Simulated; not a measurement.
# IrPt2: a trial structure relaxed, part 2 of 2

Aim: relax IrPt2 from this start, MoSi2 (C11b) type (I4/mmm, No. 139), and see where it ends.

DFT PBE, scalar-relativistic, plane waves, PAW. Earlier steps stand in the parts before.

## 4. Full relaxation

The input, input.yaml:

```yaml
crystal:
  lattice:
    - [-1.689743815, 1.689743815, 4.0648806213]
    - [1.689743815, -1.689743815, 4.0648806213]
    - [1.689743815, 1.689743815, -4.0648806213]
  atoms:
    - { symbol: Ir, position: [0.0, 0.0, 0.0] }
    - { symbol: Pt, position: [0.6644499259, 0.6644499259, 0.0] }
    - { symbol: Pt, position: [0.3355500741, 0.3355500741, 0.0] }
basis:
  ecutwfc: 420
kpoints:
  mp_grid: { grid: [20, 20, 20] }
hamiltonian:
  xc: pbe
scf:
  occupations: { method: gaussian, width: 0.1 }
output:
  forces: true
  stress: true
  eigenvalues: true
relax:
  adjacent_minimum: "off"
  f_tol: 0.01
  max_steps: 80
  cell: { stress_tol: 0.05 }
```

The run is started by

```bash
> dft run input.yaml --threads 1 --pin off --max-ram 2560MiB --backend cpu --events-out ev --progress --plain --runs-dir out
```

The log of the run:

```text
Warning: RAYON_NUM_THREADS=1 ignored (pool sized by the plan → 1); use --threads N
Engine: dft, aarch64-unknown-linux-gnu
Pseudopotentials: kind: paw
Pseudopotential: Ir, paw, valence charge 17, recommended cutoff 420 eV (normal), Ir.paw
Pseudopotential: Pt, paw, valence charge 18, recommended cutoff 420 eV (normal), Pt.paw
Functional definition: PBE
  parameter kappa = 0.804
  parameter beta = 0.06672455060314922
  exchange = pbe_x(kappa = kappa, mu = beta*pi^2/3)
  correlation = pbe_c(beta = beta)
Crystal: 3 atoms, lattice volume = 46.425 Å³
Basis set: ecut = 420 eV, 897 PW (Γ), exchange–correlation on 64×64×64 points (8 copies of the dense FFT grid, shifted against one another)
Bands: 32, of which v1, the nominal top of the filled ones, is band 27 counted from 1 (26 counted from 0)
Symmetry: 16 space group operations
Space group: I4/mmm (ITA 139), of the structure as read, at distance tolerance 3.6e-5 Å
k-points: 641 of 8000
Non-local potential: Ir, projectors of the file, l = 0: 3, l = 1: 2, l = 2: 2, l = 3: 1
Non-local potential: Pt, projectors of the file, l = 0: 3, l = 1: 2, l = 2: 2, l = 3: 1
PAW form: soft (Blöchl's): semilocal exchange-correlation on the pseudo side does not see the compensation charge
PAW one-centre angular grid: Ir, 590 points (default); XC on 64 Gauss nodes
PAW one-centre angular grid: Pt, 590 points (default); XC on 64 Gauss nodes
Initial density: superposition of atomic densities (neutral atoms: chi_scale 0, normalization atom), corrected by the library's trained network
Initial wavefunctions: pseudopotential atomic-orbital guess
Functional: x = pbe(κ = 0.804, μ = 0.2195149727645171), c = pbe(β = 0.06672455060314922)
SCF iter   1: F=—  HF=-36980.921893 eV  |F-HF|=—  |Δ(HF+E_count)|=         —  Δρ=7.00e-3  dr2=1.11e-2  ethr=1.77e-3  ⟨swp⟩=5.1  Hψ=70360  notcnv=0
preconditioner: auto → Kerker (q_TF=auto, 2.789 Å⁻¹)  [metal: Δε(μ)=0.003 eV  Ē_g=7.980 eV  σ=0.100 eV  W_gap=0.02  n_scr=14 (ndim 8)  ℏωp=29.3 eV  f_vac=0.000  D(μ)=3.44/eV (n_scr^D=32)]
SCF iter   2: F=—  HF=-36980.924228 eV  |F-HF|=—  |Δ(HF+E_count)|=   2.33e-3  Δρ=3.65e-3  dr2=2.97e-3  ethr=2.09e-5  ⟨swp⟩=2.0  Hψ=32699  notcnv=0
SCF iter   3: F=—  HF=-36980.924391 eV  |F-HF|=—  |Δ(HF+E_count)|=   1.63e-4  Δρ=3.92e-4  dr2=5.47e-5  ethr=5.60e-6  ⟨swp⟩=2.4  Hψ=30557  notcnv=0
SCF iter   4: F=—  HF=-36980.924393 eV  |F-HF|=—  |Δ(HF+E_count)|=   2.57e-6  Δρ=7.52e-5  dr2=2.43e-6  ethr=1.03e-7  ⟨swp⟩=2.2  Hψ=26940  notcnv=0
SCF iter   5: F=—  HF=-36980.924393 eV  |F-HF|=—  |Δ(HF+E_count)|=   3.62e-7  Δρ=2.18e-5  dr2=3.49e-7  ethr=4.59e-9  ⟨swp⟩=2.2  Hψ=28096  notcnv=0
SCF iter   6: F=-36980.924393 eV  HF=-36980.924393 eV  |F-HF|=8.00e-11  |Δ(HF+E_count)|=   4.17e-8  Δρ=4.84e-6  dr2=7.96e-9  ethr=1.89e-10  ⟨swp⟩=6.0  Hψ=72685  notcnv=0
SCF 1 converged in 6 iterations: F = -36980.924393 eV  dr2 = 7.96e-9
relax step   1: F+E_penalty+E_count = -36980.92439285 eV  Δ(F+E_penalty+E_count) = +0.000e0 eV  max|allowed force component| = 9.342e-3 eV/Å  Δτ_max = 0.0000 Å  P = +0.170 GPa  Ω = 46.425 Å³  (6 SCF iters, dr2 threshold 1.00e-7 eV, accepted)
Crystal: 3 atoms, lattice volume = 46.542 Å³
Basis set: ecut = 420 eV, 901 PW (Γ), exchange–correlation on 64×64×64 points (8 copies of the dense FFT grid, shifted against one another)
Initial density: handed on by an earlier stage of this run
Initial wavefunctions: those handed on with the density
iter 1 solved again at ethr=2.84e-7 eV; its pass at ethr=3.10e-3 eV (dr2=1.51e-4 eV) is discarded
SCF iter   1: F=—  HF=-36980.924280 eV  |F-HF|=—  |Δ(HF+E_count)|=         —  Δρ=4.71e-4  dr2=1.25e-4  ethr=2.84e-7  ⟨swp⟩=2.9  Hψ=92808  notcnv=0
preconditioner: auto → Kerker (q_TF=auto, 2.788 Å⁻¹)  [metal: Δε(μ)=0.001 eV  Ē_g=7.956 eV  σ=0.100 eV  W_gap=0.00  n_scr=14 (ndim 8)  ℏωp=29.3 eV  f_vac=0.000  D(μ)=3.48/eV (n_scr^D=32)]
SCF iter   2: F=—  HF=-36980.924270 eV  |F-HF|=—  |Δ(HF+E_count)|=   9.78e-6  Δρ=2.53e-4  dr2=3.69e-5  ethr=2.37e-7  ⟨swp⟩=1.0  Hψ=20512  notcnv=0
SCF iter   3: F=—  HF=-36980.924265 eV  |F-HF|=—  |Δ(HF+E_count)|=   4.36e-6  Δρ=3.23e-5  dr2=6.75e-7  ethr=6.97e-8  ⟨swp⟩=1.0  Hψ=20514  notcnv=0
iter 4 did not close the SCF: its close was put off for the readings that it lacked (scf_convergence_deferred on its scf_iter line)
SCF iter   4: F=-36980.924265 eV  HF=-36980.924265 eV  |F-HF|=7.58e-9  |Δ(HF+E_count)|=   1.49e-7  Δρ=9.34e-6  dr2=3.42e-8  ethr=1.27e-9  ⟨swp⟩=1.9  Hψ=24462  notcnv=0
iter 5 did not close the SCF: its close was put off for the readings that it lacked (scf_convergence_deferred on its scf_iter line)
SCF iter   5: F=-36980.924265 eV  HF=-36980.924265 eV  |F-HF|=5.24e-10  |Δ(HF+E_count)|=   2.62e-9  Δρ=1.80e-6  dr2=1.37e-9  ethr=6.45e-11  ⟨swp⟩=2.3  Hψ=29660  notcnv=0
SCF iter   6: F=-36980.924265 eV  HF=-36980.924265 eV  |F-HF|=1.46e-11  |Δ(HF+E_count)|=  2.91e-11  Δρ=4.36e-7  dr2=8.49e-11  ethr=2.59e-12  ⟨swp⟩=1.0  Hψ=45725  notcnv=0
SCF 2 converged in 6 iterations: F = -36980.924265 eV  dr2 = 8.49e-11
relax step   2: F+E_penalty+E_count = -36980.92426523 eV  Δ(F+E_penalty+E_count) = +1.276e-4 eV  max|allowed force component| = 7.037e-3 eV/Å  Δτ_max = 0.0007 Å  P = -0.400 GPa  Ω = 46.542 Å³  energy of the carried Pulay correction = -4.455e-5 eV  (6 SCF iters, dr2 threshold 2.57e-7 eV, rejected (line search))
Crystal: 3 atoms, lattice volume = 46.464 Å³
iter 1 solved again at ethr=1.23e-7 eV; its pass at ethr=3.10e-3 eV (dr2=6.54e-5 eV) is discarded
SCF iter   1: F=—  HF=-36980.924471 eV  |F-HF|=—  |Δ(HF+E_count)|=         —  Δρ=2.95e-4  dr2=5.97e-5  ethr=1.23e-7  ⟨swp⟩=2.9  Hψ=88978  notcnv=0
preconditioner: auto → Kerker (q_TF=auto, 2.789 Å⁻¹)  [metal: Δε(μ)=0.001 eV  Ē_g=7.971 eV  σ=0.100 eV  W_gap=0.01  n_scr=14 (ndim 8)  ℏωp=29.3 eV  f_vac=0.000  D(μ)=3.47/eV (n_scr^D=32)]
SCF iter   2: F=—  HF=-36980.924471 eV  |F-HF|=—  |Δ(HF+E_count)|=   6.39e-7  Δρ=1.57e-4  dr2=1.73e-5  ethr=1.13e-7  ⟨swp⟩=1.0  Hψ=20512  notcnv=0
SCF iter   3: F=—  HF=-36980.924466 eV  |F-HF|=—  |Δ(HF+E_count)|=   4.49e-6  Δρ=2.18e-5  dr2=3.63e-7  ethr=3.27e-8  ⟨swp⟩=1.0  Hψ=20514  notcnv=0
SCF iter   4: F=—  HF=-36980.924465 eV  |F-HF|=—  |Δ(HF+E_count)|=   8.39e-7  Δρ=6.54e-6  dr2=1.85e-8  ethr=6.86e-10  ⟨swp⟩=1.7  Hψ=21546  notcnv=0
SCF iter   5: F=—  HF=-36980.924465 eV  |F-HF|=—  |Δ(HF+E_count)|=   3.09e-9  Δρ=1.59e-6  dr2=1.27e-9  ethr=3.49e-11  ⟨swp⟩=2.1  Hψ=29143  notcnv=0
SCF iter   6: F=—  HF=-36980.924465 eV  |F-HF|=—  |Δ(HF+E_count)|=  9.46e-11  Δρ=3.87e-7  dr2=6.25e-11  ethr=2.40e-12  ⟨swp⟩=1.7  Hψ=24765  notcnv=0
SCF iter   7: F=-36980.924465 eV  HF=-36980.924465 eV  |F-HF|=0.00e0  |Δ(HF+E_count)|=  1.46e-11  Δρ=7.53e-8  dr2=2.19e-12  ethr=1.00e-12  ⟨swp⟩=5.0  Hψ=83982  notcnv=0
SCF 3 converged in 7 iterations: F = -36980.924465 eV  dr2 = 2.19e-12
relax step   3: F+E_penalty+E_count = -36980.92446529 eV  Δ(F+E_penalty+E_count) = -7.244e-5 eV  max|allowed force component| = 7.345e-4 eV/Å  Δτ_max = 0.0003 Å  P = -0.011 GPa  Ω = 46.464 Å³  energy of the carried Pulay correction = -1.350e-5 eV  (7 SCF iters, accepted)
Initial wavefunctions: pseudopotential atomic-orbital guess (no wavefunctions were taken with the density)
iter 1 solved again at ethr=1.93e-8 eV; its pass at ethr=3.10e-3 eV (dr2=1.02e-5 eV) is discarded
SCF iter   1: F=—  HF=-36980.924478 eV  |F-HF|=—  |Δ(HF+E_count)|=         —  Δρ=3.47e-6  dr2=8.88e-10  ethr=1.93e-8  ⟨swp⟩=3.1  Hψ=122669  notcnv=0
preconditioner: auto → Kerker (q_TF=auto, 2.789 Å⁻¹)  [metal: Δε(μ)=0.001 eV  Ē_g=7.971 eV  σ=0.100 eV  W_gap=0.01  n_scr=14 (ndim 8)  ℏωp=29.3 eV  f_vac=0.000  D(μ)=3.48/eV (n_scr^D=32)]
SCF iter   2: F=—  HF=-36980.924479 eV  |F-HF|=—  |Δ(HF+E_count)|=   1.36e-6  Δρ=1.77e-6  dr2=2.05e-10  ethr=1.68e-12  ⟨swp⟩=3.1  Hψ=46339  notcnv=0
iter 3 did not close the SCF: its close was put off for the readings that it lacked (scf_convergence_deferred on its scf_iter line)
SCF iter   3: F=-36980.924479 eV  HF=-36980.924479 eV  |F-HF|=7.28e-12  |Δ(HF+E_count)|=  1.31e-10  Δρ=2.00e-7  dr2=4.29e-12  ethr=1.00e-12  ⟨swp⟩=1.1  Hψ=21759  notcnv=0
iter 4 did not close the SCF: its close was put off for the readings that it lacked (scf_convergence_deferred on its scf_iter line)
SCF iter   4: F=-36980.924479 eV  HF=-36980.924479 eV  |F-HF|=7.28e-12  |Δ(HF+E_count)|=  7.28e-12  Δρ=4.65e-8  dr2=3.79e-13  ethr=1.00e-12  ⟨swp⟩=1.0  Hψ=20512  notcnv=0
iter 5 did not close the SCF: its close was put off for the readings that it lacked (scf_convergence_deferred on its scf_iter line)
SCF iter   5: F=-36980.924479 eV  HF=-36980.924479 eV  |F-HF|=7.28e-12  |Δ(HF+E_count)|=    0.00e0  Δρ=6.57e-9  dr2=1.11e-14  ethr=1.00e-12  ⟨swp⟩=1.0  Hψ=20512  notcnv=0
iter 6 did not close the SCF: its close was put off for the readings that it lacked (scf_convergence_deferred on its scf_iter line)
SCF iter   6: F=-36980.924479 eV  HF=-36980.924479 eV  |F-HF|=1.46e-11  |Δ(HF+E_count)|=  7.28e-12  Δρ=1.44e-9  dr2=6.95e-16  ethr=1.00e-12  ⟨swp⟩=1.0  Hψ=20512  notcnv=0
SCF iter   7: F=-36980.924479 eV  HF=-36980.924479 eV  |F-HF|=7.28e-12  |Δ(HF+E_count)|=  7.28e-12  Δρ=4.96e-10  dr2=8.97e-17  ethr=1.00e-12  ⟨swp⟩=1.7  Hψ=45664  notcnv=0
SCF 4 converged in 7 iterations: F = -36980.924479 eV  dr2 = 8.97e-17
relax step   4: F+E_penalty+E_count = -36980.92447906 eV  Δ(F+E_penalty+E_count) = -1.376e-5 eV  max|allowed force component| = 7.377e-4 eV/Å  Δτ_max = 0.0000 Å  P = -0.011 GPa  Ω = 46.464 Å³  stress off target by 1.74e-2 GPa  SCF on the basis re-selected at this cell (its energy is not comparable with the rows above)  (7 SCF iters)
basis re-selected at this cell: Δ(F+E_penalty+E_count) = -1.376e-5 eV, ΔP = -0.000 GPa vs the last step (what re-selecting the basis moved, of the pressure what is left beyond the Pulay correction that the steps carried, after the strain that the cell walked since its last selection, with what the two solves' SCF thresholds leave and, on support functions, any second-order correction that the steps lacked; it is no measure of the basis error at this ecutwfc). This SCF's stress stands 1.74e-2 GPa from its target on what of the cell is left free (relax.cell.stress_tol is 5.00e-2 GPa) and its largest allowed force component is 7.38e-4 eV/Å (relax.f_tol is 1.00e-2 eV/Å): within both
SCF converged after 7 iterations
Free energy (F): -36980.924479 eV
Harris-Foulkes:  -36980.924479 eV  (|F-HF|=7.28e-12)
Internal energy: -36980.907096 eV  (E = F + TS)
E sigma→0 (E₀):  -36980.915788 eV
Entropy (-TS):   -0.017383 eV (-5.794 meV/atom)
Fermi energy:    22.695835 eV
--- Per-component energies (eV) ---
  E_band       = -407.578007
  E_kinetic    = 1896.859532
  E_local      = -4197.434977  (includes V_loc(G=0)·N_el)
  E_nonlocal   = 471.504533
  E_hartree    = 1567.749783
  E_xc         = -791.075873
  E_vxc        = -905.140165  (∫ρ·V_xc dr)
  E_paw        = -28131.185266  (= ΣΔE_a)
  E_vpaw       = -808.866960  (= ΣTr[D̂ρ^β])
  E_aug_tail   = 0.000466  (compensation charges beyond the density's cutoff)
  E_ewald      = -7797.325294
  E_smearing   = -0.017383  (= −TS)
  E_closure    = 0.000000  (closes the sum)
  Σ components = -36980.924479   (vs F -36980.924479, Δ=0.00e0)
--- Forces (eV/Å), atoms counted from 1 ---
  atom   1  Ir    -0.00000000     0.00000000     0.00000000
  atom   2  Pt     0.00000000    -0.00000000    -0.00073770
  atom   3  Pt     0.00000000     0.00000000     0.00073770
  max |Σ_I F_I| component: 3.47e-18 eV/Å
--- Stress (GPa, compression-positive) ---
       -0.007639       0.000000       0.000000
        0.000000      -0.007639       0.000000
        0.000000      -0.000000      -0.017414
  P = ⅓ Tr σ = -0.0109 GPa (-0.109 kbar)
--- Band table (eV; the first three rows and the last of 641) ---
  k-point 0: bands = ["-75.9329", "-75.9004", "-69.4502", "-30.4213", "-30.1535", "-30.1192", "-30.1192", "-29.9812", "-29.9812", "-26.4986", "-26.2096", "-26.2096", "12.7021", "17.5496", "17.7279", "17.8392", "17.9503", "18.1474", "19.4412", "19.4412", "19.5856", "19.6419", "19.6419", "20.4159", "20.4159", "21.6017", "22.5942", "22.5985", "27.7498", "28.0352", "34.5856", "34.5856"]
  k-point 1: bands = ["-75.9326", "-75.9006", "-69.4502", "-30.4211", "-30.1628", "-30.1202", "-30.1070", "-29.9849", "-29.9813", "-26.4984", "-26.2108", "-26.2103", "12.7906", "17.5560", "17.7208", "17.8632", "17.9344", "18.0960", "19.2920", "19.5097", "19.5379", "19.6149", "19.6610", "20.3267", "20.4226", "21.8721", "22.5644", "22.7228", "27.8749", "28.1462", "33.2856", "33.3615"]
  k-point 2: bands = ["-75.9317", "-75.9014", "-69.4501", "-30.4204", "-30.1768", "-30.1234", "-30.0845", "-29.9960", "-29.9814", "-26.4978", "-26.2141", "-26.2123", "13.0485", "17.5793", "17.7096", "17.8637", "17.8900", "17.9655", "19.0734", "19.2434", "19.5975", "19.6977", "19.6999", "20.3865", "20.4574", "22.3431", "22.4685", "22.9983", "28.2494", "28.4818", "31.7627", "31.8823"]
  k-point 640: bands = ["-75.9232", "-75.9100", "-69.4504", "-30.3312", "-30.2363", "-30.1422", "-30.1422", "-29.9590", "-29.9590", "-26.5106", "-26.2077", "-26.2077", "15.5132", "15.5292", "15.8320", "16.1886", "18.5735", "18.5735", "18.9732", "19.1595", "19.1595", "19.2731", "20.4975", "21.2912", "22.1197", "22.7505", "23.1865", "23.1865", "23.8171", "28.0766", "28.0766", "34.5550"]
--- Relaxed structure (3 steps of the walk, 2 accepted, 1 SCFs on fresh bases) ---
  F+E_penalty+E_count = -36980.92447906 eV   max|allowed force component| = 7.377e-4 eV/Å   (the final SCF, on the basis selected at the relaxed cell)
  cell:  # Å, volume = 46.4644 Å³
    - [-1.691019502698355, 1.691019502698355, 4.062215823444173]
    - [1.691019502698355, -1.691019502698355, 4.062215823444173]
    - [1.691019502698355, 1.691019502698355, -4.062215823444173]
  atoms:
    - { symbol: Ir, position: [6.668105865177678e-21, 6.668105865177679e-21, 1.335675345305994e-36] }
    - { symbol: Pt, position: [0.6644094159396807, 0.6644094159396807, -6.678376726529969e-37] }
    - { symbol: Pt, position: [0.33559058406031933, 0.33559058406031933, -6.678376726529969e-37] }
```

It took 2.6 min on 1 thread of Arm Neoverse V2, shared host; peak memory 0.92 GiB.

Relaxation path:

| step | E - E(step 1) (eV/cell) | largest force component (eV/Å) | pressure (GPa) | volume (Å³) |
| --- | --- | --- | --- | --- |
| 1 | 0.0000 | 0.0093 | 0.17 | 46.42 |
| 2 | 0.0001 | 0.0070 | -0.40 | 46.54 |
| 3 | -0.0001 | 0.0007 | -0.01 | 46.46 |
| 4 | -0.0001 | 0.0007 | -0.01 | 46.46 |

Step 1 is the start. Step 4 repeats the geometry before it on a plane-wave basis chosen anew for that cell, so its energy need not be comparable with the rows above. Step 2 was tried and not accepted.

Lengths and angles in the start's conventional setting:

|  | before | after | change |
| --- | --- | --- | --- |
| a (Å) | 3.379 | 3.382 | +0.1 % |
| b (Å) | 3.379 | 3.382 | +0.1 % |
| c (Å) | 8.130 | 8.124 | -0.1 % |
| volume (Å³/atom) | 15.47 | 15.49 | +0.1 % |
| shortest distance (Å) | 2.674 | 2.671 | -0.1 % |
| space group (0.01 Å) | I4/mmm | I4/mmm | same |

The run keeps the 16 symmetry operations of the start, so it could not have lowered the symmetry.

## 5. Changed: mp_grid.shift [0.5, 0.5, 0.5], hubbard.sites [{species: Pt, l: d, u_eff: 8.0}], hubbard.double_counting fll

The input, input.yaml:

```yaml
crystal:
  lattice:
    - [-1.6910195027, 1.6910195027, 4.0622158234]
    - [1.6910195027, -1.6910195027, 4.0622158234]
    - [1.6910195027, 1.6910195027, -4.0622158234]
  atoms:
    - { symbol: Ir, position: [0.0, 0.0, 0.0] }
    - { symbol: Pt, position: [0.6644094159, 0.6644094159, 0.0] }
    - { symbol: Pt, position: [0.3355905841, 0.3355905841, 0.0] }
basis:
  ecutwfc: 420
kpoints:
  mp_grid: { grid: [20, 20, 20], shift: [0.5, 0.5, 0.5] }
hamiltonian:
  xc: pbe
  hubbard: { sites: [{ species: Pt, l: d, u_eff: 8.0 }], double_counting: fll }
scf:
  occupations: { method: gaussian, width: 0.1 }
output:
  forces: true
  eigenvalues: true
  stress: true
```

The run is started by

```bash
> dft run input.yaml --threads 1 --pin off --max-ram 2560MiB --backend cpu --events-out ev --progress --plain --runs-dir out
```

The log of the run, cut to the lines that bear on the results:

```text
Warning: RAYON_NUM_THREADS=1 ignored (pool sized by the plan → 1); use --threads N
Ir: projections on atomic orbitals take those of the free atom [Kr 4d10 4f14] 5s2 5p6 5d7 6s2, of charge +0.00 (hamiltonian.pseudopotentials.projection_atoms); the dataset's partial waves leave at most 8.4e-5 of an orbital's norm unspanned inside its sphere
Pt: projections on atomic orbitals take those of the free atom [Kr 4d10 4f14] 5s2 5p6 5d9 6s1, of charge +0.00 (hamiltonian.pseudopotentials.projection_atoms); the dataset's partial waves leave at most 9.1e-5 of an orbital's norm unspanned inside its sphere
[...]
Pseudopotentials: kind: paw
Pseudopotential: Ir, paw, valence charge 17, recommended cutoff 420 eV (normal), Ir.paw
Pseudopotential: Pt, paw, valence charge 18, recommended cutoff 420 eV (normal), Pt.paw
Functional definition: PBE
[...]
Crystal: 3 atoms, lattice volume = 46.464 Å³
[...]
k-points: 635 of 8000
[...]
SCF iter   1: F=—  HF=-36974.290048 eV  |F-HF|=—  |Δ(HF+E_count)|=         —  Δρ=5.83e-2  dr2=1.18e0  ethr=2.23e-3  ⟨swp⟩=1.0  Hψ=91975  notcnv=0
[...]
SCF iter   8: F=-36974.154170 eV  HF=-36974.154170 eV  |F-HF|=2.18e-9  |Δ(HF+E_count)|=   2.87e-8  Δρ=5.56e-6  dr2=1.15e-8  ethr=1.89e-10  ⟨swp⟩=6.2  Hψ=70769  notcnv=0
[...]
SCF converged after 8 iterations
Free energy (F): -36974.154170 eV
[...]
E sigma→0 (E₀):  -36974.144899 eV
Entropy (-TS):   -0.018541 eV (-6.180 meV/atom)
Fermi energy:    21.421926 eV
[...]
--- Forces (eV/Å), atoms counted from 1 ---
  atom   1  Ir     0.00000000     0.00000000     0.00000000
  atom   2  Pt     0.00000000    -0.00000000    -0.17849805
  atom   3  Pt     0.00000000    -0.00000000     0.17849805
[...]
--- Stress (GPa, compression-positive) ---
        3.332505      -0.000000       0.000000
       -0.000000       3.332505       0.000000
        0.000000      -0.000000       7.995394
  P = ⅓ Tr σ = 4.8868 GPa (48.868 kbar)
--- Band table (eV; the first three rows and the last of 635) ---
[...]
Occupation matrices written to <dir>
```

Wall time 61 s (1 thread of Arm Neoverse V2, shared host); peak memory 1.5 GiB.

```
    run     ending                                        energy change  pressure (GPa)  gap (eV)  force (eV/Å)  cycles     time
 step 4  converged                                                    0             0.0      0.00          0.00       -  2.6 min
variant  converged  +2.26 eV/atom (U changed: no physical gain or loss)             4.9      0.00          0.18       8     61 s
```

Changing the k-point mesh and Hubbard U moves the energy by +2.26 eV/atom, and the pressure goes from 0.0 to 4.9 GPa and the largest force goes from 0.00 to 0.18 eV/Å. The U term adds an energy of its own, so the shift says nothing about which run is better.

## 6. Results

This closing draws on all 2 parts. Changes of volume or cell count from the first structure of part 1.

Formation energies count from the elements, computed with the same settings in runs not shown here.

```
                          quantity                                                                      value
               cell (conventional)  a = 3.382 Å, b = 3.382 Å, c = 8.124 Å, α = 90.00°, β = 90.00°, γ = 90.00°
                       space group                                                           I4/mmm (No. 139)
                            volume                                                              15.49 Å³/atom
                   gap on the mesh                                                               none (metal)
formation energy from the elements                                                             +0.144 eV/atom
```

In words: The space group stayed I4/mmm, and from the first guess the volume went from 14.09 to 15.49 Å³/atom. The formation energy of +0.14 eV/atom is positive, so the elements lie lower than this structure; another structure of the compound can lie lower. Spin-orbit coupling is left out for Ir, Pt.
